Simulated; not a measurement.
# CH6GeTe: atomisation energy in Python

How much energy holds CH6GeTe together? Wanted for CH6GeTe: an atomisation energy.

All numbers are computed with the Python package of the program. Level of theory: CAM-B3LYP/def2-SVP.

### Step 1. Starting point

Bond lengths: Ge1–C2 1.881 Å, C2–Te3 2.140 Å, Ge1–H4 1.511 Å, Ge1–H5 1.567 Å, Ge1–H6 1.594 Å, C2–H7 1.140 Å, C2–H8 1.093 Å, Te3–H9 1.761 Å. Angles: Ge1–C2–Te3 109.5°, Ge1–C2–H7 109.2°, Ge1–C2–H8 109.9°, Te3–C2–H7 110.1°, Te3–C2–H8 111.0°, H7–C2–H8 107.2°, C2–Ge1–H4 110.7°, C2–Ge1–H5 112.4°, C2–Ge1–H6 111.5°, H4–Ge1–H5 107.3°, H4–Ge1–H6 106.7°, H5–Ge1–H6 108.0°, C2–Te3–H9 90.6°.

No structure file is read: the coordinates are typed or built in the script.

### Step 2. Script

ch6gete_tae.py reads:

```python
"""Energy to split CH6GeTe into its atoms."""

from collections import Counter

import dft as az
from ase import Atoms


def single_point(molecule, charge=0, unpaired=0):
    calc = (
        molecule.calculation()
        .basis(gaussian="def2-SVP")
        .functional("cam_b3lyp")
    )
    if charge:
        calc = calc.charge(charge)
    if unpaired:
        calc = calc.spin("collinear", total=unpaired)
    return calc.run().report["free_energy_ev"]

atoms = Atoms(["Ge", "C", "Te", "H", "H", "H", "H", "H", "H"], positions=[
    (-0.5253, 0.8507, -0.8344),
    (0.4715, -0.468, 0.0627),
    (-0.3148, -0.7384, 2.0341),
    (-1.9807, 0.4543, -0.918),
    (-0.0228, 1.0864, -2.2997),
    (-0.4748, 2.246, -0.0654),
    (1.5622, -0.1403, 0.1172),
    (0.4433, -1.4038, -0.5018),
    (0.9299, -1.9331, 2.3882),
])
mol = az.Crystal.molecule_from_ase(atoms)

# Hund ground states
unpaired = {"Ge": 2, "C": 2, "Te": 2, "H": 1}
counts = Counter(site.symbol for site in mol.cartesian_sites)
atom_energy = {s: single_point(az.Crystal.molecule().atom(s, (0, 0, 0)), 0, unpaired[s]) for s in counts}
whole = single_point(mol, 0, 0)
for s, e in atom_energy.items():
    print(f"{s:2s} x{counts[s]}  {e:14.5f} eV")
print(f"CH6GeTe: {whole:.5f} eV")
split = sum(counts[s] * e for s, e in atom_energy.items()) - whole
print(f"atomisation energy (no zero-point term): {23.060548 * split:.1f} kcal/mol, {split / sum(counts.values()):.3f} eV an atom")
```

### Step 3. The input behind the calls

The engine receives this input (first run):

```yaml
crystal:
  periodic: [false, false, false]
  atoms:
    - { symbol: Ge, position_ang: [0.0, 0.0, 0.0] }
basis:
  gaussian:
    orbitals: def2-SVP
hamiltonian:
  xc: cam_b3lyp
magnetization:
  spin_polarized: true
  initial_magnetization: 2.0
```

### Step 4. The run

Run with:

```bash
> python ch6gete_tae.py
```

Output:

```text
Ge x1    -56511.97608 eV
C  x1     -1028.36030 eV
Te x1     -7291.91786 eV
H  x6       -13.54842 eV
CH6GeTe: -64939.77311 eV
atomisation energy (no zero-point term): 604.8 kcal/mol, 2.914 eV an atom
```

Wall time 7.6 s (1 thread of Arm Neoverse V1, shared host); peak memory 0.33 GiB.

### Step 5. Inputs of later runs

The engine's inputs for some of the other runs:

Run 2, against run 1:

```diff
@@ -4 +4 @@
-    - { symbol: Ge, position_ang: [0.0, 0.0, 0.0] }
+    - { symbol: C, position_ang: [0.0, 0.0, 0.0] }
```

Run 4, against run 1:

```diff
@@ -4 +4 @@
-    - { symbol: Ge, position_ang: [0.0, 0.0, 0.0] }
+    - { symbol: H, position_ang: [0.0, 0.0, 0.0] }
@@ -12 +12 @@
-  initial_magnetization: 2.0
+  initial_magnetization: 1.0
```

Run 5, against run 1:

```diff
@@ -4 +4,9 @@
-    - { symbol: Ge, position_ang: [0.0, 0.0, 0.0] }
+    - { symbol: Ge, position_ang: [-0.5253, 0.8507, -0.8344] }
+    - { symbol: C, position_ang: [0.4715, -0.468, 0.0627] }
+    - { symbol: Te, position_ang: [-0.3148, -0.7384, 2.0341] }
+    - { symbol: H, position_ang: [-1.9807, 0.4543, -0.918] }
+    - { symbol: H, position_ang: [-0.0228, 1.0864, -2.2997] }
+    - { symbol: H, position_ang: [-0.4748, 2.246, -0.0654] }
+    - { symbol: H, position_ang: [1.5622, -0.1403, 0.1172] }
+    - { symbol: H, position_ang: [0.4433, -1.4038, -0.5018] }
+    - { symbol: H, position_ang: [0.9299, -1.9331, 2.3882] }
@@ -10,3 +17,0 @@
-magnetization:
-  spin_polarized: true
-  initial_magnetization: 2.0
```

### Step 6. Run by run

One row for each of the 5 runs:

| run | system | unpaired or total moment | energy (eV) | <S²> | SCF cycles | CPU time (s) |
| --- | --- | --- | --- | --- | --- | --- |
| 1 | Ge | 2 | -56511.9761 | 2.00 | 12 | 0.5 |
| 2 | C | 2 | -1028.3603 | 2.00 | 11 | 0.17 |
| 3 | Te | 2 | -7291.9179 | 2.00 | 13 | 0.58 |
| 4 | H | 1 | -13.5484 | 0.75 | 8 | 0.09 |
| 5 | CH6GeTe | not set | -64939.7731 | 0.00 | 16 | 5.7 |

Totals carry meaning only in balanced differences at one level of theory.

### Step 7. Outcome

| quantity | value |
| --- | --- |
| atomisation energy, no zero point | 604.8 kcal/mol |
| runs compared | 5 |

In words: Zero-point motion and spin-orbit terms of the atoms are left out, and both would lower it. 604.8 kcal/mol from the electronic energies, without the zero-point term. Reading the output:
- The geometry is a force-field or estimated start, not a minimum of this method, and the basis set is short of its limit. All parts are taken at fixed geometry, without zero-point energy.
- def2 sets replace the cores of elements past krypton by effective core potentials.
- The spin-orbit lowering of heavy atoms is left out.
